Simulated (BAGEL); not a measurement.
# C3H2F4 (SMILES F/C=C/C(F)(F)F): a chain of runs

Aim: the energy (HF/def2-SVP), then the energy (NEVPT2(2,2)/def2-SVP) of C3H2F4. 

The calculation is run with BAGEL 1.2.2.

2 further runs of the same task are left out: 2 set aside as unsound or not needed.

## (1) The molecule

C3H2F4 has 9 atoms, charge 0, and is taken as a singlet. SMILES: `F/C=C/C(F)(F)F`. The C4–F7 distance was set to 2.544 Å, away from the relaxed value. At this shape a bond of the SMILES string is far longer than usual.

Bond lengths: F1–C2 1.325 Å, C2–C3 1.319 Å, C3–C4 1.485 Å, C4–F5 1.341 Å, C4–F6 1.341 Å, C2–H8 1.083 Å, C3–H9 1.082 Å. Angles: F1–C2–C3 121.5°, C2–C3–C4 121.6°, C3–C4–F5 111.3°, C3–C4–F6 111.3°, F5–C4–F6 106.6°, F1–C2–H8 113.1°, C3–C2–H8 125.3°, C2–C3–H9 121.8°, C4–C3–H9 116.6°.

## (2) A single-point energy at HF/def2-SVP (density fitting with svp-jkfit) (run 1)

hf.json

```json
{ "bagel": [

{
  "title": "molecule",
  "basis": "svp",
  "df_basis": "svp-jkfit",
  "geometry": [
    { "atom": "F", "xyz": [ -0.31311250, -3.41092353,  4.38842027 ] },
    { "atom": "C", "xyz": [ -0.38448746, -1.70627718,  2.55459225 ] },
    { "atom": "C", "xyz": [ -1.89226214,  0.27417469,  2.67345602 ] },
    { "atom": "C", "xyz": [ -1.97472979,  2.18599172,  0.62034417 ] },
    { "atom": "F", "xyz": [ -4.29964094,  2.36995656, -0.37072269 ] },
    { "atom": "F", "xyz": [ -1.37035758,  4.48977573,  1.48549859 ] },
    { "atom": "F", "xyz": [  1.04123909,  1.17323646, -2.98255474 ] },
    { "atom": "H", "xyz": [  0.89640671, -2.12830972,  1.01437097 ] },
    { "atom": "H", "xyz": [ -3.13188468,  0.59013690,  4.26949981 ] }
  ]
},
{ "title": "hf" },
{ "title": "print", "file": "orbitals.molden", "orbitals": "true" }

]}
```

Command:

```sh
$ BAGEL_NUM_THREADS=1 BAGEL hf.json > hf.out
```

The log of the run:

```text
* using 1 threads per process

  ===============================================================
  ===============================================================

  *** Geometry ***

  { "atom" : "F", "xyz" : [     -0.313113,     -3.410924,      4.388420 ] },
  { "atom" : "C", "xyz" : [     -0.384487,     -1.706277,      2.554592 ] },
  { "atom" : "C", "xyz" : [     -1.892262,      0.274175,      2.673456 ] },
  { "atom" : "C", "xyz" : [     -1.974730,      2.185992,      0.620344 ] },
  { "atom" : "F", "xyz" : [     -4.299641,      2.369957,     -0.370723 ] },
  { "atom" : "F", "xyz" : [     -1.370358,      4.489776,      1.485499 ] },
  { "atom" : "F", "xyz" : [      1.041239,      1.173236,     -2.982555 ] },
  { "atom" : "H", "xyz" : [      0.896407,     -2.128310,      1.014371 ] },
  { "atom" : "H", "xyz" : [     -3.131885,      0.590137,      4.269500 ] },

  Number of auxiliary basis functions:      569

  Since a DF basis is specified, we compute 2- and 3-index integrals:
    o Being stored without compression. Storage requirement is 0.053 GB

  Number of basis functions:      108
  Number of electrons      :       56

    * METHOD: MOLECULE                             0.68

  *** RHF ***

  === Nuclear Repulsion ===
   288.5989429549

      * DIIS with orbital gradients will be used.

  === RHF iteration (svp) ===
      0       -511.37662752          0.02132146           0.24
      1       -510.97525510          0.02852565           0.22
      2       -511.82258845          0.00575210           0.21
      3       -511.85927302          0.00157012           0.21
      4       -511.86212608          0.00037221           0.21
      5       -511.86239070          0.00014685           0.21
      6       -511.86243281          0.00005663           0.25
      7       -511.86243992          0.00002078           0.24
      8       -511.86244083          0.00000853           0.25
      9       -511.86244098          0.00000416           0.23
     10       -511.86244101          0.00000176           0.16
     11       -511.86244102          0.00000076           0.20
     12       -511.86244102          0.00000044           0.21
     13       -511.86244102          0.00000018           0.21
     14       -511.86244102          0.00000008           0.21
     15       -511.86244102          0.00000005           0.20
     16       -511.86244102          0.00000003           0.29
     17       -511.86244102          0.00000002           0.30
     18       -511.86244102          0.00000001           0.31
     19       -511.86244102          0.00000001           0.29
    * SCF iteration converged.

    * Permanent dipole moment:
           (    1.141551,     0.180866,    -2.007824) a.u.

    * METHOD: HF                                   5.11

    * METHOD: PRINT                                0.07

  ===============================================================
```

Run time: 6.3 s. Hardware: 1 thread of Intel Xeon Platinum 8259CL at 2.50GHz (Skylake/Cascade Lake), shared host; peak memory 0.19 GiB.

## (3) The energy at NEVPT2(2,2)/def2-SVP (density fitting with svp-jkfit) (run 2)

nevpt2.json

```json
{ "bagel": [

{
  "title": "molecule",
  "basis": "svp",
  "df_basis": "svp-jkfit",
  "angstrom": "false",
  "geometry": [
    { "atom": "F", "xyz": [    -0.31311250,    -3.41092353,     4.38842027 ] },
    { "atom": "C", "xyz": [    -0.38448746,    -1.70627718,     2.55459225 ] },
    { "atom": "C", "xyz": [    -1.89226214,     0.27417469,     2.67345602 ] },
    { "atom": "C", "xyz": [    -1.97472979,     2.18599172,     0.62034417 ] },
    { "atom": "F", "xyz": [    -4.29964094,     2.36995656,    -0.37072269 ] },
    { "atom": "F", "xyz": [    -1.37035758,     4.48977573,     1.48549859 ] },
    { "atom": "F", "xyz": [     1.04123909,     1.17323646,    -2.98255474 ] },
    { "atom": "H", "xyz": [     0.89640671,    -2.12830972,     1.01437097 ] },
    { "atom": "H", "xyz": [    -3.13188468,     0.59013690,     4.26949981 ] }
  ]
},

{
  "title": "hf"
},

{
  "title": "nevpt2",
  "nstate": 1,
  "nact": 2,
  "nclosed": 27,
  "active": [28, 29],
  "maxiter": 200,
  "natocc": "true",
  "ncore": 7
},

{
  "title": "print",
  "file": "orbitals.molden",
  "orbitals": "true"
}

]}
```

Command:

```sh
$ BAGEL_NUM_THREADS=1 BAGEL nevpt2.json > nevpt2.out
```

The log of the run:

```text
* using 1 threads per process

  ===============================================================
  ===============================================================

  *** Geometry ***

  { "atom" : "F", "xyz" : [     -0.313113,     -3.410924,      4.388420 ] },
  { "atom" : "C", "xyz" : [     -0.384487,     -1.706277,      2.554592 ] },
  { "atom" : "C", "xyz" : [     -1.892262,      0.274175,      2.673456 ] },
[... 5 lines of this table left out ...]
  { "atom" : "H", "xyz" : [     -3.131885,      0.590137,      4.269500 ] },

  Number of auxiliary basis functions:      569

  Since a DF basis is specified, we compute 2- and 3-index integrals:
    o Being stored without compression. Storage requirement is 0.053 GB

  Number of basis functions:      108
  Number of electrons      :       56

    * METHOD: MOLECULE                             0.97

  *** RHF ***

[... 11 lines left out ...]
    * SCF iteration converged.
[... 1 line left out ...]
    * Permanent dipole moment:
[... 22 lines left out ...]
      0  0      -511.90555746     1.27e-02      0.08

      1  0      -511.95318546     3.64e-03      1.65
[... 27 lines of this table left out ...]
     15  0      -511.96235103     9.00e-09      1.24

    * Second-order optimization converged. *

     guess   0:   closed 1.                   open ..

  === FCI iteration ===

      0  0      -511.80784170     1.41e-01      0.00
      1  0      -511.92344386     5.78e-02      0.00
      2  0 *    -511.96235103     6.71e-16      0.00

     * ci vector, state   0, <S^2> = 0.0000
       2.     0.8620698066
       .2    -0.5067895506

  === DF-NEVPT2 calculation ===

    * 3-index integral transformation done
    * assembly done

      NEVPT2 correlation energy:   -1.0653787649      0.71

          (+0)     -0.9449852502
          (+0)'    -0.0218822599
          (+1)     -0.0345920895
          (+1)'    -0.0000000000
          (+2)     -0.0005121104
          (-1)     -0.0626568871
          (-1)'     0.0000000000
          (-2)     -0.0007501679

      NEVPT2 total energy:       -513.0277297924

    * METHOD: NEVPT2                              27.37

    * METHOD: PRINT                                0.03

  ===============================================================
```

Run time: 34 s. Hardware: 1 thread of Intel Xeon Platinum 8259CL at 2.50GHz (Skylake/Cascade Lake), shared host; peak memory 0.19 GiB.

## (4) Outcome

| quantity | value |
| --- | --- |
| run 1, HF/def2-SVP: total energy | -511.86244 Eh |
| run 1, HF/def2-SVP: dipole moment | 5.89 D |
| run 1, HF/def2-SVP: HOMO energy | -11.63 eV |
| run 1, HF/def2-SVP: LUMO energy | -1.50 eV |
| run 1, HF/def2-SVP: HOMO–LUMO gap | 10.14 eV |
| run 2, NEVPT2(2,2)/def2-SVP: total energy | -513.02773 Eh |

**Reading.** One bond (run 1, HF/def2-SVP) is far stretched, which a spin-restricted single reference describes badly; a broken-symmetry solution may lie lower.
